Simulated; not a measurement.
**LiC18: relaxing cell and atoms**

Method: DFT PBE+D3(BJ), scalar-relativistic, plane waves, PAW.

## 1. Starting point

It takes space group P-62m (No. 189, hexagonal). Conventional cell: a = 4.261 Å, b = 4.261 Å, c = 10.400 Å, α = 90.00°, β = 90.00°, γ = 120.00°. C (site symmetry m) is surrounded by 3 C at 1.42 Å. Around C (site symmetry m2m) lie 3 C at 1.42 Å. Around C (site symmetry -62m) lie 3 C at 1.42 Å. Around C (site symmetry -6) lie 3 C at 1.42 Å. Li (site symmetry -62m) has 12 C at 2.33 Å as nearest neighbours.

Structure file:

```xyz
19
Lattice="4.2608 0.0000 0.0000 -2.1304 3.6900 0.0000 0.0000 0.0000 10.4000" Properties=species:S:1:pos:R:3 pbc="T T T"
C     1.4203    0.0000    1.8500
C    -0.7101    1.2300    1.8500
C     1.4203    2.4600    1.8500
C     2.8406    0.0000    1.8500
C    -1.4203    2.4600    1.8500
C     0.7101    1.2300    1.8500
C     2.8406    0.0000    5.2000
C     0.7101    1.2300    5.2000
C     2.8406    2.4600    5.2000
C     4.2608    0.0000    5.2000
C     0.0000    2.4600    5.2000
C     2.1304    1.2300    5.2000
C     1.4203    0.0000    8.5500
C    -0.7101    1.2300    8.5500
C     1.4203    2.4600    8.5500
C     2.8406    0.0000    8.5500
C    -1.4203    2.4600    8.5500
C     0.7101    1.2300    8.5500
Li    0.0000    0.0000    0.0000
```

## 2. Relaxing cell and atoms: LiC18, no spin

File input.yaml:

```yaml
crystal:
  lattice:
    - [4.2608449866, 0.0, 0.0]
    - [-2.1304224933, 3.69, 0.0]
    - [0.0, 0.0, 10.4]
  atoms:
    - { symbol: C, position: [0.3333333333, 0.0, 0.1778846154] }
    - { symbol: C, position: [0.0, 0.3333333333, 0.1778846154] }
    - { symbol: C, position: [0.6666666667, 0.6666666667, 0.1778846154] }
    - { symbol: C, position: [0.6666666667, 0.0, 0.1778846154] }
    - { symbol: C, position: [0.0, 0.6666666667, 0.1778846154] }
    - { symbol: C, position: [0.3333333333, 0.3333333333, 0.1778846154] }
    - { symbol: C, position: [0.6666666667, 0.0, 0.5] }
    - { symbol: C, position: [0.3333333333, 0.3333333333, 0.5] }
    - { symbol: C, position: [1.0, 0.6666666667, 0.5] }
    - { symbol: C, position: [1.0, 0.0, 0.5] }
    - { symbol: C, position: [0.3333333333, 0.6666666667, 0.5] }
    - { symbol: C, position: [0.6666666667, 0.3333333333, 0.5] }
    - { symbol: C, position: [0.3333333333, 0.0, 0.8221153846] }
    - { symbol: C, position: [0.0, 0.3333333333, 0.8221153846] }
    - { symbol: C, position: [0.6666666667, 0.6666666667, 0.8221153846] }
    - { symbol: C, position: [0.6666666667, 0.0, 0.8221153846] }
    - { symbol: C, position: [0.0, 0.6666666667, 0.8221153846] }
    - { symbol: C, position: [0.3333333333, 0.3333333333, 0.8221153846] }
    - { symbol: Li, position: [0.0, 0.0, 0.0] }
scf:
  occupations: { method: methfessel_paxton, width: 0.1 }
output:
  forces: true
  stress: true
  eigenvalues: true
  write_density: true
  write_potential: true
  elf: true
  volumetric_format: npy
kpoints:
  mp_grid: { grid: [15, 15, 6] }
hamiltonian:
  xc: pbe
  dispersion: d3bj
relax:
  f_tol: 0.01
  adjacent_minimum: "off"
  cell: { stress_tol: 0.05 }
```

The run is started by

```
$ dft run input.yaml --threads 4 --pin off --max-ram 12288MiB --backend cpu --events-out ev --progress --plain --runs-dir out
```

Q: Estimate wall time and peak memory on 4 threads of Arm Neoverse V2, shared host.

About 2.8 min, with a peak of 1.1 GiB.
